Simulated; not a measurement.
A trace of molecular dynamics of a periodic cell of 16 atoms, MgH₃Cl₂O₁₀ (host MgH4Cl2O10, host structure C2/m, one H atom removed), cell charge -1.

The calculation used DFT PBE, scalar-relativistic, plane waves, PAW. Settings: accuracy low, cutoff 420 eV, k mesh 2x2x2, fermi-dirac smearing 0.05 eV, no spin polarisation.

```yaml
ensemble: NVT, Nosé–Hoover chain
set_temperature: 800 K
starting_velocities: zero
thermostat: time constant 100 fs, chain length 1
seed: 268547
```

```tsv
time (fs)	T (K)	potential energy less start (eV)	conserved less start (meV/atom)
0.0	0	0.000	0.00
4.0	77	-0.150	-0.02
8.0	179	-0.346	-0.04
12.0	207	-0.397	-0.03
16.0	182	-0.346	-0.03
20.0	161	-0.301	-0.02
24.0	185	-0.343	-0.03
28.0	159	-0.287	-0.03
32.0	126	-0.217	-0.01
36.0	180	-0.317	-0.03
40.0	215	-0.374	-0.02
44.0	258	-0.445	-0.03
48.0	291	-0.493	-0.04
52.0	214	-0.328	-0.01
56.0	164	-0.220	-0.01
60.0	204	-0.286	-0.02
64.0	260	-0.375	-0.03
68.0	261	-0.357	-0.03
72.0	186	-0.193	0.00
76.0	207	-0.217	-0.01
80.0	266	-0.310	-0.03
84.0	244	-0.243	-0.02
88.0	217	-0.167	-0.01
92.0	233	-0.174	0.00
96.0	327	-0.326	-0.02
100.0	351	-0.334	-0.03
```

Q: Can this run be trusted? Judge the integration.

A: The conserved energy stayed within 0.042 meV per atom of its start (net change -0.027 meV per atom), so the integration is sound. The mean temperature of the second half is 70 % below the set value. A run of 0.1 ps of so small a system gives no equilibrium averages. Limits of this set-up: coarse k mesh, low accuracy level, charged cell in a uniform background, uncorrected. The time step was 0.5 fs.

The run took 6.2 min on 1 thread of AMD EPYC 7R13 Processor (Zen 3), on a shared host, peak memory 0.59 GiB.
